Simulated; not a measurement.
# YC12: from a guess to a relaxed structure

Aim: relax a trial structure of YC12 and see where it ends.

Program: an electronic-structure code. Level of theory: DFT PBE, scalar-relativistic, plane waves, PAW. These are calculated values, not measurements.

**1. The starting structure**

Symmetry: P-31m, No. 162, trigonal system. The conventional cell has a = 5.852 Å, b = 5.852 Å, c = 2.216 Å, α = 90.00°, β = 90.00°, γ = 120.00°. Y (site symmetry -3m) is surrounded by 2 Y at 2.22 Å and 12 C at 2.47 Å. Around C (site symmetry 1) lie 4 C at 1.35 to 1.64 Å.

Coordinates:

```cif
data_structure
_symmetry_space_group_name_H-M 'P-31m'
_symmetry_Int_Tables_number 162
_cell_length_a 5.8516
_cell_length_b 5.8516
_cell_length_c 2.2163
_cell_angle_alpha 90.000
_cell_angle_beta 90.000
_cell_angle_gamma 120.000
_cell_volume 65.72
loop_
_atom_site_label
_atom_site_type_symbol
_atom_site_symmetry_multiplicity
_atom_site_Wyckoff_symbol
_atom_site_fract_x
_atom_site_fract_y
_atom_site_fract_z
_atom_site_occupancy
Y1 Y 1 b 0.00000 0.00000 0.50000 1
C1 C 12 l 0.85027 0.53883 0.78300 1
```

A structure generator made this guess: 4-connected net of one element, guests in its cages (P-31m, No. 162). Its size is a rough estimate.

**2. Probe: one point on a coarse mesh**

File input.yaml:

```yaml
crystal:
  lattice:
    - [5.85155111, 0.0, 0.0]
    - [-2.92577555, 5.06759191, 0.0]
    - [0.0, 0.0, 2.21632872]
  atoms:
    - { symbol: "Y", position: [0.0, 0.0, 0.5] }
    - { symbol: C, position: [0.85027304, 0.53882602, 0.78300202] }
    - { symbol: C, position: [0.68855298, 0.53882602, 0.21699798] }
    - { symbol: C, position: [0.31144702, 0.85027304, 0.21699798] }
    - { symbol: C, position: [0.68855298, 0.14972696, 0.78300202] }
    - { symbol: C, position: [0.14972696, 0.68855298, 0.78300202] }
    - { symbol: C, position: [0.53882602, 0.68855298, 0.21699798] }
    - { symbol: C, position: [0.46117398, 0.14972696, 0.21699798] }
    - { symbol: C, position: [0.31144702, 0.46117398, 0.78300202] }
    - { symbol: C, position: [0.14972696, 0.46117398, 0.21699798] }
    - { symbol: C, position: [0.53882602, 0.85027304, 0.78300202] }
    - { symbol: C, position: [0.85027304, 0.31144702, 0.21699798] }
    - { symbol: C, position: [0.46117398, 0.31144702, 0.78300202] }
basis:
  ecutwfc: 420
kpoints:
  mp_grid: { grid: [3, 3, 8] }
hamiltonian:
  xc: pbe
scf:
  occupations: { method: gaussian, width: 0.1 }
  lower_state_search: "off"
output:
  forces: true
  stress: true
  eigenvalues: true
```

Run with:

```sh
dft run input.yaml --threads 1 --pin off --max-ram 2560MiB --backend cpu --events-out ev --progress --plain --runs-dir out
```

The log of the run, shortened:

```text
Warning: RAYON_NUM_THREADS=1 ignored (pool sized by the plan → 1); use --threads N
[...]
Pseudopotentials: kind: paw
Pseudopotential: Y, paw, valence charge 11, recommended cutoff 420 eV (normal), Y.paw
Pseudopotential: C, paw, valence charge 4, recommended cutoff 420 eV (normal), C.paw
Functional definition: PBE
[...]
Crystal: 13 atoms, lattice volume = 65.721 Å³
Basis set: ecut = 420 eV, 1279 PW (Γ), exchange–correlation on 80×80×30 points (8 copies of the dense FFT grid, shifted against one another)
Bands: 43, of which v1, the nominal top of the filled ones, is band 30 counted from 1 (29 counted from 0)
Symmetry: 12 space group operations
Space group: P-31m (ITA 162), of the structure as read, at distance tolerance 4.0e-5 Å
[...]
Entropy (-TS):   -0.006622 eV (-0.509 meV/atom)
Fermi energy:    21.615647 eV
[...]
--- Forces (eV/Å), atoms counted from 1 ---
  atom   1  Y     -0.00000000    -0.00000000    -0.00000000
  atom   2  C      0.25389488     6.44766652    -3.98016441
  atom   3  C     -0.25389488     6.44766652     3.98016441
  atom   4  C     -5.45689556     3.44371268     3.98016441
  atom   5  C      5.45689556    -3.44371268    -3.98016441
  atom   6  C     -5.71079044     3.00395384    -3.98016441
  atom   7  C      5.71079044     3.00395384     3.98016441
  atom   8  C     -5.45689556    -3.44371267     3.98016441
[...]
--- Stress (GPa, compression-positive) ---
      157.905812       0.000000       0.000000
        0.000000     157.905812       0.000000
        0.000000       0.000000     234.991307
  P = ⅓ Tr σ = 183.6010 GPa (1836.010 kbar)
--- Band table (eV; the first three rows and the last of 18) ---
[...]
```

Wall time 12 s (1 thread of Intel Xeon at 2.50GHz (Skylake/Cascade Lake), shared host); peak memory 0.35 GiB.

Read-out: pressure 183.6 GPa, largest force 7.58 eV/Å, gap on this mesh none (metal). A guess like this is first relaxed loosely on the coarse mesh.

**3. Spin check on a coarse mesh**

File input.yaml:

```yaml
crystal:
  lattice:
    - [5.85155111, 0.0, 0.0]
    - [-2.92577555, 5.06759191, 0.0]
    - [0.0, 0.0, 2.21632872]
  atoms:
    - { symbol: "Y", position: [0.0, 0.0, 0.5] }
    - { symbol: C, position: [0.85027304, 0.53882602, 0.78300202], spin: 1.0 }
    - { symbol: C, position: [0.68855298, 0.53882602, 0.21699798], spin: 1.0 }
    - { symbol: C, position: [0.31144702, 0.85027304, 0.21699798], spin: 1.0 }
    - { symbol: C, position: [0.68855298, 0.14972696, 0.78300202], spin: 1.0 }
    - { symbol: C, position: [0.14972696, 0.68855298, 0.78300202], spin: 1.0 }
    - { symbol: C, position: [0.53882602, 0.68855298, 0.21699798], spin: 1.0 }
    - { symbol: C, position: [0.46117398, 0.14972696, 0.21699798], spin: 1.0 }
    - { symbol: C, position: [0.31144702, 0.46117398, 0.78300202], spin: 1.0 }
    - { symbol: C, position: [0.14972696, 0.46117398, 0.21699798], spin: 1.0 }
    - { symbol: C, position: [0.53882602, 0.85027304, 0.78300202], spin: 1.0 }
    - { symbol: C, position: [0.85027304, 0.31144702, 0.21699798], spin: 1.0 }
    - { symbol: C, position: [0.46117398, 0.31144702, 0.78300202], spin: 1.0 }
basis:
  ecutwfc: 420
kpoints:
  mp_grid: { grid: [3, 3, 8] }
hamiltonian:
  xc: pbe
scf:
  occupations: { method: gaussian, width: 0.1 }
  lower_state_search: "off"
output:
  forces: true
  stress: true
  eigenvalues: true
  populations: true
magnetization:
  spin_polarized: true
```

Run with:

```sh
dft run input.yaml --threads 1 --pin off --max-ram 2560MiB --backend cpu --events-out ev --progress --plain --runs-dir out
```

The log of the run, shortened:

```text
[...]
SCF converged after 14 iterations
Magnetization: 0.0000 μB (29.5000 up, 29.5000 down)
Absolute magnetization: 0.0000 μB (∫|ρ↑−ρ↓|, with the PAW one-centre terms)
Spin contamination: 0.0000 ħ² per cell (⟨S²⟩ above its minimum at these occupations)
[...]
Free energy (F): -6819.072948 eV
[...]
E sigma→0 (E₀):  -6819.069637 eV
Entropy (-TS):   -0.006622 eV (-0.509 meV/atom)
Fermi energy:    21.615647 eV
[...]
     0      Y     10.5191     0.0000
     1      C      4.0136     0.0000
     2      C      4.0136     0.0000
     3      C      4.0136     0.0000
     4      C      4.0136     0.0000
     5      C      4.0136     0.0000
     6      C      4.0136     0.0000
     7      C      4.0136     0.0000
     8      C      4.0136     0.0000
     9      C      4.0136     0.0000
    10      C      4.0136     0.0000
    11      C      4.0136     0.0000
    12      C      4.0136     0.0000
  spilling = 0.005394 (of n_electrons = 59.000000)
```

Run time: 37 s. Hardware: 1 thread of Intel Xeon at 2.50GHz (Skylake/Cascade Lake), shared host; peak memory 0.41 GiB.

Per atom:

```tsv
atom	Löwdin electrons
Y1	10.52
C2	4.01
C3	4.01
C4	4.01
C5	4.01
C6	4.01
C7	4.01
C8	4.01
C9	4.01
C10	4.01
C11	4.01
C12	4.01
C13	4.01
```

The Löwdin counts miss 0.32 of the 59 electrons, which the atomic orbitals do not span, so they are no charges.

The same cell is solved with trial moments on C. The largest site moment that stays is 0.00 μB and the cell's total 0.00 μB. The workflow keeps spin only above 0.25 μB on a site, so the next run goes without spin.

(Continued in part 2 of 3.)
